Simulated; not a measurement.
# HF/STO-3G run of RuO4 (SMILES [O]=[Ru](=[O])(=[O])=[O])

Aim: the vertical ionisation energy of RuO4 at HF/STO-3G, from 2 runs. 

Program for the calculation: unnamed code.

4 further runs of the same task are left out: 3 that didn't finish, 1 set aside as unsound or not needed. Runs told in other sessions of the task aren't counted.

### 1 Starting point

RuO4: 5 atoms, total charge 0, spin state singlet. SMILES: `[O]=[Ru](=[O])(=[O])=[O]`. The shape is that of a PBE0-D4/def2-TZVP optimisation.

Bond lengths: O1–Ru2 1.663 Å, Ru2–O3 1.663 Å, Ru2–O4 1.663 Å, Ru2–O5 1.663 Å. Angles: O1–Ru2–O3 109.5°, O1–Ru2–O4 109.5°, O1–Ru2–O5 109.5°, O3–Ru2–O4 109.5°, O3–Ru2–O5 109.5°, O4–Ru2–O5 109.5°.

### 2 A single-point energy at HF/STO-3G

Contents of in.yaml:

```yaml
crystal:
  periodic: [false, false, false]
  atoms:
    - {symbol: O, position_ang: [-0.839900, -0.286700, 1.406400]}
    - {symbol: Ru, position_ang: [0.000000, 0.000000, 0.000000]}
    - {symbol: O, position_ang: [1.399200, -0.898800, -0.003100]}
    - {symbol: O, position_ang: [-0.938400, -0.430700, -1.303700]}
    - {symbol: O, position_ang: [0.379100, 1.616200, -0.099600]}
basis:
  gaussian:
    orbitals: STO-3G
hamiltonian:
  xc: hf
output: {orbitals: {seedname: orbitals}}
accuracy: high
```

Launch:

```sh
$ dft run in.yaml --threads 1 --pin off --max-ram 3480MiB --events-out events.jsonl --progress --plain --runs-dir runs
```

Output:

```text
Warning: RAYON_NUM_THREADS=1 ignored (pool sized by the plan → 1); use --threads N
Functional definition: HF
  name "HF"
  exchange = exact_x
  correlation = 0
1046 factors; integrals over basis functions are off by at most 6.5e-9 eV
mean field evaluation 1: about -127670.0042 eV, gradient 1.1e2 eV
mean field evaluation 2: about -127670.3063 eV, gradient 1.1e2 eV
mean field evaluation 4: about -127700.2143 eV, gradient 1.0e1 eV
mean field evaluation 8: about -127700.4363 eV, gradient 7.5e-4 eV
mean field evaluation 16: about -127686.6245 eV, gradient 4.7e1 eV
mean field evaluation 32: about -127696.5542 eV, gradient 7.0e0 eV
mean field evaluation 64: about -127691.5609 eV, gradient 3.4e1 eV
mean field evaluation 96: about -127690.9973 eV, gradient 7.0e0 eV
mean field evaluation 128: about -127687.7982 eV, gradient 1.5e1 eV
mean field evaluation 160: about -127688.6186 eV, gradient 1.4e1 eV
mean field evaluation 192: about -127684.8105 eV, gradient 1.1e1 eV
mean field -127700.43630731 eV, -4692.9044758292 hartree, gradient 2.3e-8 eV, S^2 0.000000; 1 other end points of the search recorded, 0 dependent functions left out
reference -127700.43630731 eV, -4692.9044758292 hartree; 38, 38 occupied and 9, 9 virtual orbitals, 1046 factors
Total energy: -127700.43630731 eV, -4692.9044758292 hartree
```

Wall time 2.8 s (1 thread of Arm Neoverse V2, shared host); peak memory 0.13 GiB.

### 3 The doublet cation at the same level

Changes to in.yaml since step 2:

```diff
@@ -1 +1,4 @@
+basis:
+  gaussian:
+    orbitals: STO-3G
 crystal:
@@ -8,8 +11,9 @@
     - {symbol: O, position_ang: [0.379100, 1.616200, -0.099600]}
-basis:
-  gaussian:
-    orbitals: STO-3G
+total_charge: 1
+magnetization:
+  spin_polarized: true
+  initial_magnetization: 1
 hamiltonian:
   xc: hf
+accuracy: high
 output: {orbitals: {seedname: orbitals}}
-accuracy: high
```

Launch:

```sh
$ dft run in.yaml --threads 1 --pin off --max-ram 3480MiB --events-out events.jsonl --progress --plain --runs-dir runs
```

Output:

```text
Warning: RAYON_NUM_THREADS=1 ignored (pool sized by the plan → 1); use --threads N
[... 4 set-up lines as earlier in the session ...]
1046 factors; integrals over basis functions are off by at most 6.5e-9 eV
mean field evaluation 1: about -127668.7504 eV, gradient 6.8e1 eV
mean field evaluation 2: about -127669.0291 eV, gradient 6.8e1 eV
mean field evaluation 4: about -127691.0414 eV, gradient 1.9e1 eV
mean field evaluation 8: about -127696.2566 eV, gradient 3.1e0 eV
mean field evaluation 16: about -127697.7130 eV, gradient 1.9e0 eV
mean field evaluation 32: about -127697.9024 eV, gradient 1.4e-4 eV
mean field evaluation 64: about -127590.7975 eV, gradient 5.6e1 eV
mean field evaluation 96: about -127594.6004 eV, gradient 5.0e1 eV
mean field evaluation 128: about -127582.1462 eV, gradient 6.3e1 eV
mean field evaluation 160: about -127613.2353 eV, gradient 4.9e1 eV
mean field evaluation 192: about -127648.2505 eV, gradient 4.5e1 eV
mean field evaluation 224: about -127697.6755 eV, gradient 1.9e0 eV
mean field evaluation 256: about -127696.9007 eV, gradient 1.7e0 eV
mean field evaluation 288: about -127695.9305 eV, gradient 2.1e0 eV
mean field evaluation 320: about -127695.6280 eV, gradient 2.7e0 eV
mean field evaluation 352: about -127691.0438 eV, gradient 2.2e1 eV
mean field evaluation 384: about -127698.1549 eV, gradient 1.6e-6 eV
mean field evaluation 416: about -127698.0688 eV, gradient 1.1e0 eV
mean field evaluation 448: about -127685.3928 eV, gradient 1.9e1 eV
mean field evaluation 480: about -127698.0026 eV, gradient 7.8e-1 eV
mean field evaluation 512: about -127698.1151 eV, gradient 1.6e-1 eV
mean field evaluation 544: about -127698.1052 eV, gradient 3.3e-2 eV
mean field evaluation 576: about -127698.0492 eV, gradient 1.5e-1 eV
mean field evaluation 608: about -127697.6471 eV, gradient 1.1e0 eV
mean field evaluation 640: about -127695.5990 eV, gradient 2.7e0 eV
mean field evaluation 672: about -127696.2932 eV, gradient 1.6e0 eV
mean field evaluation 704: about -127696.2604 eV, gradient 1.8e0 eV
mean field evaluation 736: about -127696.0272 eV, gradient 1.5e0 eV
mean field evaluation 768: about -127698.1135 eV, gradient 1.9e-1 eV
mean field evaluation 800: about -127694.0482 eV, gradient 6.6e0 eV
mean field evaluation 832: about -127681.6908 eV, gradient 2.8e1 eV
mean field evaluation 864: about -127695.2715 eV, gradient 4.7e0 eV
mean field evaluation 896: about -127694.8977 eV, gradient 3.4e0 eV
mean field evaluation 928: about -127693.4888 eV, gradient 2.6e0 eV
mean field evaluation 960: about -127694.5729 eV, gradient 7.6e0 eV
mean field evaluation 992: about -127696.3303 eV, gradient 5.6e0 eV
mean field evaluation 1024: about -127682.8051 eV, gradient 3.0e1 eV
mean field evaluation 1056: about -127697.0263 eV, gradient 7.1e-1 eV
mean field evaluation 1088: about -127690.2317 eV, gradient 1.4e1 eV
mean field -127698.15490593 eV, -4692.8206358746 hartree, gradient 2.6e-8 eV, S^2 2.820512; 9 other end points of the search recorded, 0 dependent functions left out
reference -127698.15490593 eV, -4692.8206358746 hartree; 38, 37 occupied and 9, 10 virtual orbitals, 1046 factors
Total energy: -127698.15490593 eV, -4692.8206358746 hartree
```

It took 43 s on 1 thread of Arm Neoverse V2, shared host; peak memory 0.28 GiB.

### 4 Outcome

Level: HF/STO-3G.

```
                                                    quantity           value
                                  singlet RuO4: total energy  -4692.90448 Eh
                                   singlet RuO4: HOMO energy        -9.74 eV
                                   singlet RuO4: LUMO energy         1.63 eV
                                 singlet RuO4: HOMO–LUMO gap        11.37 eV
                                doublet cation: total energy  -4692.82064 Eh
          doublet cation: HOMO energy (highest over α and β)       -16.88 eV
           doublet cation: LUMO energy (lowest over α and β)        -3.99 eV
                                        doublet cation: ⟨S²⟩           2.821
vertical ionisation energy (to the doublet cation), in doubt        2.281 eV
```

What this shows: Removing an electron at fixed nuclei costs 2.28 eV (220 kJ/mol). −ε(HOMO) before ionisation, 9.74 eV, is 7.45 eV above this ionisation energy. This ionisation energy lies far from the orbital energy or is small for a neutral ground state: the minimal basis may be the cause, the hole may sit in another orbital, or the first species is not in its lowest state. In a minimal basis such a difference can be off by several eV, whatever the method. Relativity is left out (singlet RuO4) although the molecule holds a heavy atom. ⟨S²⟩ (doublet cation) is 2.82 where a pure doublet has 0.75: the reference is spin-contaminated.
